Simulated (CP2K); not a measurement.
# SiF3 (trifluorosilyl) at UHF/3-21G, part 2 of 2

CP2K 2026.2. Earlier steps stand in the parts before.

## 3. The distorted shape

run.inp reads:

```
&GLOBAL
    PROJECT_NAME run
    RUN_TYPE ENERGY
    PRINT_LEVEL MEDIUM
&END GLOBAL
&FORCE_EVAL
    METHOD QS
    &DFT
        BASIS_SET_FILE_NAME ./3_21g.basis
        POTENTIAL_FILE_NAME POTENTIAL
        MULTIPLICITY 2
        SPIN_POLARIZED T
        ! Quickstep
        &QS
            METHOD GAPW
            EPS_DEFAULT 1.0E-10
        &END QS
        ! real-space grids
        &MGRID
            CUTOFF 280
            REL_CUTOFF 50
            NGRIDS 4
        &END MGRID
        &POISSON
            PERIODIC NONE
            POISSON_SOLVER WAVELET
        &END POISSON
        ! SCF settings
        &SCF
            SCF_GUESS ATOMIC
            EPS_SCF 1.0E-06
            MAX_SCF 40
            &OT
                MINIMIZER DIIS
                PRECONDITIONER FULL_ALL
            &END OT
            &OUTER_SCF
                EPS_SCF 1.0E-06
                MAX_SCF 5
            &END OUTER_SCF
        &END SCF
        ! functional
        &XC
            &XC_FUNCTIONAL NONE
            &END XC_FUNCTIONAL
            &HF
                FRACTION 1
                &SCREENING
                    EPS_SCHWARZ 1.0E-10
                &END SCREENING
                &MEMORY
                    MAX_MEMORY 1050
                &END MEMORY
            &END HF
        &END XC
        ! extra output
        &PRINT
            &MOMENTS
                PERIODIC F
                REFERENCE COM
                MAX_MOMENT 1
            &END MOMENTS
            &MO_CUBES
                NLUMO 3
                NHOMO -1
                WRITE_CUBE F
            &END MO_CUBES
            &LOWDIN ON
            &END LOWDIN
            &HIRSHFELD OFF
            &END HIRSHFELD
        &END PRINT
    &END DFT
    ! atoms, cell and kinds
    &SUBSYS
        ! box in angstrom
        &CELL
            ABC 12.1 12.1 12.1
            PERIODIC NONE
        &END CELL
        &COORD
            UNIT bohr
            F      1.7857723    -1.1622855     2.4364485
            Si    -0.5343201     0.4026250     0.4427250
            F     -1.8788791    -1.6861081    -1.2176261
            F      0.9300476     2.2416498    -1.4014965
        &END COORD
        &TOPOLOGY
            &CENTER_COORDINATES
            &END CENTER_COORDINATES
        &END TOPOLOGY
        &KIND F
            BASIS_SET 3-21G
            POTENTIAL ALL
            LEBEDEV_GRID 194
            RADIAL_GRID 100
        &END KIND
        &KIND Si
            BASIS_SET 3-21G
            POTENTIAL ALL
            LEBEDEV_GRID 194
            RADIAL_GRID 100
        &END KIND
    &END SUBSYS
&END FORCE_EVAL
```

On the command line:

```bash
OMP_NUM_THREADS=1 cp2k.psmp -i run.inp > run.out 2>&1
```

The log of the run:

```text
CP2K| version string:                                       CP2K version 2026.2
 CP2K| Input file name                                                   run.inp

 GLOBAL| Basis set file name                                       ./3_21g.basis
 GLOBAL| Potential file name                                           POTENTIAL
 GLOBAL| Coordinate file name                                      __STD_INPUT__
 GLOBAL| Method name                                                        CP2K
 GLOBAL| Project name                                                        run
 GLOBAL| Run type                                                         ENERGY
 GLOBAL| FFT library                                                       FFTW3
 GLOBAL| Diagonalization library                                       ScaLAPACK
 GLOBAL| Global print level                                               MEDIUM
 GLOBAL| Total number of message passing processes                             1
 GLOBAL| Number of threads for this process                                    1
 GLOBAL| CPU model name                                                  UNKNOWN

 CELL| Volume [angstrom^3]:                                          1771.561000
 CELL| Vector a [angstrom]:      12.100     0.000     0.000   |a| =    12.100000
 CELL| Vector b [angstrom]:       0.000    12.100     0.000   |b| =    12.100000
 CELL| Vector c [angstrom]:       0.000     0.000    12.100   |c| =    12.100000
 CELL| Angle (b,c), alpha [degree]:                                    90.000000
 CELL| Angle (a,c), beta  [degree]:                                    90.000000
 CELL| Angle (a,b), gamma [degree]:                                    90.000000
 CELL| Numerically orthorhombic:                                             YES
 CELL| Periodicity                                                          NONE

 GENERATE|  Preliminary Number of Bonds generated:                             0
 GENERATE|  Achieved consistency in connectivity generation.

 DFT| Spin unrestricted (spin-polarized) Kohn-Sham calculation               UKS
 DFT| Multiplicity                                                             2
 DFT| Number of spin states                                                    2
 DFT| Charge                                                                   0
 DFT| Self-interaction correction (SIC)                                       NO
 DFT| Cutoffs: density                                              1.000000E-10
 DFT|          gradient                                             1.000000E-10
 DFT|          tau                                                  1.000000E-10
 DFT|          cutoff_smoothing_range                               0.000000E+00
 DFT| XC density smoothing                                                  NONE
 DFT| XC derivatives                                                          PW

 FUNCTIONAL| NO EXCHANGE-CORRELATION FUNCTIONAL USED.

 QS| Method:                                                                GAPW
 QS| Density plane wave grid type                        NON-SPHERICAL FULLSPACE
 QS| Number of grid levels:                                                    4
 QS| Density cutoff [a.u.]:                                                140.0
 QS| Multi grid cutoff [a.u.]: 1) grid level                               140.0
 QS|                           2) grid level                                46.7
 QS|                           3) grid level                                15.6
 QS|                           4) grid level                                 5.2
 QS| Grid level progression factor:                                          3.0
 QS| Relative density cutoff [a.u.]:                                        25.0
 QS| Interaction thresholds: eps_pgf_orb:                                1.0E-05
 QS|                         eps_filter_matrix:                          0.0E+00
 QS|                         eps_core_charge:                            1.0E-12
 QS|                         eps_rho_gspace:                             1.0E-10
 QS|                         eps_rho_rspace:                             1.0E-10
 QS|                         eps_gvg_rspace:                             1.0E-05
 QS|                         eps_ppl:                                    1.0E-02
 QS|                         eps_ppnl:                                   1.0E-07
 QS| GAPW|      One center basis from orbital basis primitives
 QS| GAPW|                   eps_fit:                                    1.0E-04
 QS| GAPW|                   eps_iso:                                    1.0E-12
 QS| GAPW|                   eps_svd:                                    1.0E-08
 QS| GAPW|                   eps_cpc:                                    1.0E-10
 QS| GAPW|   atom-r-grid: quadrature:                                     GC_LOG
 QS| GAPW|      atom-s-grid:  max l :                                          2
 QS| GAPW|      max_l_rho0 :                                                   2

 ATOMIC KIND INFORMATION

  1. Atomic kind: F                                     Number of atoms:       3

     Orbital Basis Set                                                     3-21G

       Number of orbital shell sets:                                           3
       Number of orbital shells:                                               5
       Number of primitive Cartesian functions:                                6
       Number of Cartesian basis functions:                                    9
[... 172 lines left out ...]
  Step     Update method      Time    Convergence         Total energy    Change
[... 19 lines left out ...]
  Core Hamiltonian energy:                                   -172.99815575704915
  Hartree energy:                                              62.70173559856160
  Exchange-correlation energy:                                  0.00000000000000
  Hartree-Fock Exchange energy:                               -50.75592333535493
[... 4 lines left out ...]
  Total energy:                                              -584.22019537206802
[... 1 line left out ...]
  outer SCF iter =    1 RMS gradient =   0.20E-04 energy =       -584.2201953721
[... 12 lines left out ...]
  Step     Update method      Time    Convergence         Total energy    Change
[... 7 lines left out ...]
  *** SCF run converged in     5 steps ***

  Electronic density on regular grids:        -28.3865360485       12.6134639515
  Core density on regular grids:               41.0000000000        0.0000000000
  Hard and soft densities (Lebedev):          -44.1064346620      -31.4929780495
  Total Rho_soft + Rho1_hard - Rho1_soft      -40.9999926610
  Total charge density (r-space):               0.0000073390
  Total Rho_soft + Rho0_soft (g-space):         0.0000070585

  Overlap energy of the core charge distribution:               0.00000010027797
  Self energy of the core charge distribution:               -439.35057629912205
  Core Hamiltonian energy:                                   -172.99841648274327
  Hartree energy:                                              62.70165744267285
  Exchange-correlation energy:                                  0.00000000000000
  Hartree-Fock Exchange energy:                               -50.75575392127507

  GAPW| Exc from hard and soft atomic rho1:                     0.00000000000000
  GAPW| local Eh = 1 center integrals:                         16.18289256171975

  Total energy:                                              -584.22019659846978

  outer SCF iter =    2 RMS gradient =   0.95E-06 energy =       -584.2201965985
  outer SCF loop converged in   2 iterations or   45 steps

  Integrated spin density:                                          1.0000018794
  Integrated absolute spin density:                                 1.0589676213
  Ideal and single determinant S**2 :                    0.750000       0.755662

 !-----------------------------------------------------------------------------!
                     Mulliken Population Analysis

 #  Atom  Element  Kind  Atomic population (alpha,beta) Net charge  Spin moment
       1     F        1         4.807535     4.702796    -0.510330     0.104739
       2     Si       2         6.621241     5.824485     1.554274     0.796756
       3     F        1         4.785611     4.736355    -0.521966     0.049256
       4     F        1         4.785613     4.736364    -0.521978     0.049249
 # Total charge and spin       21.000000    20.000000    -0.000000     1.000000

 !-----------------------------------------------------------------------------!

 LOWDIN POPULATION ANALYSIS

 #  Atom  Element  Kind  Atomic population (alpha,beta) Net charge  Spin moment
       1     F        1         4.757044     4.649959    -0.407003     0.107085
       2     Si       2         6.815626     6.039918     1.144456     0.775708
       3     F        1         4.713665     4.655056    -0.368721     0.058609
       4     F        1         4.713665     4.655067    -0.368732     0.058597
 # Total charge and spin       21.000000    20.000000    -0.000000     1.000000

 ELECTRIC/MAGNETIC MOMENTS
  Reference Point [Bohr]             11.48990290     11.15249542     11.02072162
  Charges
    Electronic=    -41.00000000    Core=    41.00000000    Total=    -0.00000000
  Dipoles are based on the traditional operator.
  Dipole moment [Debye]
    X= -0.2110569E+01 Y=  0.1544809E+01 Z=  0.7834340E+00  Total=      2.7303307

  Eigenvalues of the occupied subspace spin            1
 ---------------------------------------------
     -68.48397872    -26.18445705    -26.18398601    -26.12404799
      -6.27492089     -4.37488748     -4.36790546     -4.36530429
      -1.63329823     -1.61011687     -1.52143444     -0.81103953
      -0.72310028     -0.70995065     -0.70422414     -0.66602430
      -0.65139871     -0.63810941     -0.59778565     -0.59460478
      -0.42760074
 Fermi Energy [eV] :  -11.635608

  Eigenvalues of the occupied subspace spin            2
 ---------------------------------------------
     -68.47701185    -26.18003856    -26.17957055    -26.11712527
      -6.26245356     -4.36347739     -4.36153706     -4.35507607
      -1.61931356     -1.59626138     -1.49894955     -0.77989827
      -0.69821588     -0.69571789     -0.67902310     -0.65072261
      -0.64939613     -0.59354604     -0.58906613     -0.58021196
 Fermi Energy [eV] :  -15.788370

  Using OT eigensolver for additional unoccupied orbitals spin            1
  Lowest Eigenvalues of the unoccupied subspace spin            1
 -----------------------------------------------------
 OT| Eigensolver reached convergence in 73 iterations
       0.16780632      0.17485583      0.21291322

  Using OT eigensolver for additional unoccupied orbitals spin            2
  Lowest Eigenvalues of the unoccupied subspace spin            2
 -----------------------------------------------------
 OT| Eigensolver reached convergence in 113 iterations
      -0.01234334      0.20983029      0.21455875

 HOMO - LUMO gap [eV] :   16.201850
 HOMO - LUMO gap [eV] :   15.452491

 ENERGY| Total FORCE_EVAL ( QS ) energy [hartree]           -584.220196598469784

 MEMORY| Estimated peak process memory [MiB]                                 734

 -------------------------------------------------------------------------------
 ----                             MULTIGRID INFO                            ----
 -------------------------------------------------------------------------------
 count for grid        1:           2170          cutoff [a.u.]          140.00
 count for grid        2:            168          cutoff [a.u.]           46.67
 count for grid        3:            102          cutoff [a.u.]           15.56
 count for grid        4:             25          cutoff [a.u.]            5.19
 total gridlevel count  :           2465

 -------------------------------------------------------------------------------
 -                                                                             -
 -                                T I M I N G                                  -
 -                                                                             -
 -------------------------------------------------------------------------------
 SUBROUTINE                       CALLS  ASD         SELF TIME        TOTAL TIME
                                MAXIMUM       AVERAGE  MAXIMUM  AVERAGE  MAXIMUM
 CP2K                                 1  1.0    0.020    0.020   51.553   51.553
 qs_energies                          1  2.0    0.000    0.000   51.051   51.051
 scf_env_do_scf                       1  3.0    0.000    0.000   49.825   49.825
 scf_env_do_scf_inner_loop           45  4.0    0.004    0.004   47.398   47.398
 qs_ks_update_qs_env                 47  5.0    0.000    0.000   35.579   35.579
 rebuild_ks_matrix                   45  6.0    0.000    0.000   35.577   35.577
 qs_ks_build_kohn_sham_matrix        45  7.0    0.007    0.007   35.577   35.577
 fft_wrap_pw1pw2                   1000  9.3    0.016    0.016   32.169   32.169
 fft_wrap_pw1pw2_140                454 10.0    0.563    0.563   30.093   30.093
 pw_poisson_solve                    45  8.0    2.047    2.047   19.671   19.671
 fft3d_s                           1001 11.3   17.691   17.691   17.702   17.702
 qs_rho_update_rho_low               46  5.0    0.001    0.001   13.937   13.937
 calculate_rho_elec                  92  6.0    0.558    0.558   13.925   13.925
 density_rs2pw                       92  7.0    0.005    0.005   13.083   13.083
 pw_gather_s                        548 10.7   11.564   11.564   11.564   11.564
 -------------------------------------------------------------------------------

 -------------------------------------------------------------------------------
```

Wall time 52 s (1 thread of Arm Neoverse V1, shared host); peak memory 0.76 GiB.

## 4. Summary of results

This closing draws on all 2 parts.

Level: UHF/3-21G.

| quantity | value |
| --- | --- |
| first shape: total energy | -584.24451 Eh |
| first shape: dipole moment | 2.37 D |
| first shape: HOMO energy (highest over α and β) | -11.23 eV |
| first shape: LUMO energy (lowest over α and β) | 0.16 eV |
| first shape: ⟨S²⟩ | 0.753 |
| distorted shape: total energy | -584.22020 Eh |
| distorted shape: dipole moment | 2.73 D |
| distorted shape: HOMO energy (highest over α and β) | -11.64 eV |
| distorted shape: LUMO energy (lowest over α and β) | -0.34 eV |
| distorted shape: ⟨S²⟩ | 0.756 |
| energy change with the F1–Si2 bond stretched from 1.581 to 1.818 Å | 0.661 eV |

**Reading.** With the F1–Si2 bond stretched from 1.581 to 1.818 Å the energy rises by 0.66 eV (63.8 kJ/mol). The first shape isn't relaxed at this level, so the change isn't measured from a minimum.
